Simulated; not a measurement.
# Tl2CdTe2: one candidate structure

Where does Tl2CdTe2 go from the start given, ThCr2Si2 type (I4/mmm, No. 139)?

Method: DFT PBE, scalar-relativistic, plane waves, PAW.

### Step 1. The system as given

The structure is tetragonal, space group I4/mmm (No. 139). The conventional cell has a = 4.797 Å, b = 4.797 Å, c = 12.587 Å, α = 90.00°, β = 90.00°, γ = 90.00°. Tl (site symmetry -4m2) is surrounded by 4 Te at 2.86 Å. Around Cd (site symmetry 4/mmm) lie 8 Te at 3.74 Å and 8 Tl at 3.96 Å. Around Te (site symmetry 4mm) lie 4 Tl at 2.86 Å and 1 Te at 3.17 Å and 4 Cd at 3.74 Å.

Structure file:

```xyz
5
Lattice="-2.3987 2.3987 6.2936 2.3987 -2.3987 6.2936 2.3987 2.3987 -6.2936" Properties=species:S:1:pos:R:3 pbc="T T T"
Tl    2.3987    0.0000    3.1468
Tl    0.0000    2.3987    3.1468
Cd    0.0000    0.0000    0.0000
Te    0.0000    0.0000    7.8795
Te    0.0000    0.0000    4.7076
```

### Step 2. Quick check of gap, pressure and forces

input.yaml

```yaml
crystal:
  lattice:
    - [-2.3986794372, 2.3986794372, 6.29356486]
    - [2.3986794372, -2.3986794372, 6.29356486]
    - [2.3986794372, 2.3986794372, -6.29356486]
  atoms:
    - { symbol: Tl, position: [0.25, 0.75, 0.5] }
    - { symbol: Tl, position: [0.75, 0.25, 0.5] }
    - { symbol: Cd, position: [0.0, 0.0, 0.0] }
    - { symbol: Te, position: [0.626, 0.626, 0.0] }
    - { symbol: Te, position: [0.374, 0.374, 0.0] }
basis:
  ecutwfc: 420
kpoints:
  mp_grid: { grid: [6, 6, 6] }
hamiltonian:
  xc: pbe
scf:
  occupations: { method: gaussian, width: 0.1 }
  lower_state_search: "off"
output:
  forces: true
  stress: true
  eigenvalues: true
```

Command:

```
$ dft run input.yaml --threads 1 --pin off --max-ram 2560MiB --backend cpu --events-out ev --progress --plain --runs-dir out
```

Output, shortened:

```text
Warning: RAYON_NUM_THREADS=1 ignored (pool sized by the plan → 1); use --threads N
[...]
Pseudopotentials: kind: paw
Pseudopotential: Tl, paw, valence charge 13, recommended cutoff 420 eV (normal), Tl.paw
Pseudopotential: Cd, paw, valence charge 20, recommended cutoff 420 eV (normal), Cd.paw
Pseudopotential: Te, paw, valence charge 16, recommended cutoff 420 eV (normal), Te.paw
Functional definition: PBE
[...]
Crystal: 5 atoms, lattice volume = 144.844 Å³
Basis set: ecut = 420 eV, 2777 PW (Γ), FFT grids on a1+a3, a2+a3, a3, exchange–correlation on 72×72×96 points (8 copies of the dense FFT grid, shifted against one another)
Bands: 47, of which v1, the nominal top of the filled ones, is band 39 counted from 1 (38 counted from 0)
[...]
SCF converged after 7 iterations
Free energy (F): -45100.968763 eV
[...]
E sigma→0 (E₀):  -45100.964383 eV
Entropy (-TS):   -0.008761 eV (-1.752 meV/atom)
Fermi energy:    10.714513 eV
[...]
--- Forces (eV/Å), atoms counted from 1 ---
  atom   1  Tl     0.00000000     0.00000000     0.00000000
  atom   2  Tl     0.00000000     0.00000000     0.00000000
  atom   3  Cd     0.00000000     0.00000000     0.00000000
  atom   4  Te     0.00000000    -0.00000000    -1.81621428
  atom   5  Te     0.00000000    -0.00000000     1.81621428
[...]
--- Stress (GPa, compression-positive) ---
       13.968021      -0.000000       0.000000
       -0.000000      13.968021       0.000000
       -0.000000       0.000000      11.951924
  P = ⅓ Tr σ = 13.2960 GPa (132.960 kbar)
--- Band table (eV; the first three rows and the last of 30) ---
[...]
```

It took 3.6 s on 1 thread of AMD EPYC 9R45 (Zen 5), shared host; peak memory 0.53 GiB.

The probe gives pressure 13.3 GPa, largest force 1.82 eV/Å, gap on this mesh none (metal). Stress or forces are large, so a loose relaxation on a coarse mesh comes first.

(Continued in part 2 of 3.)
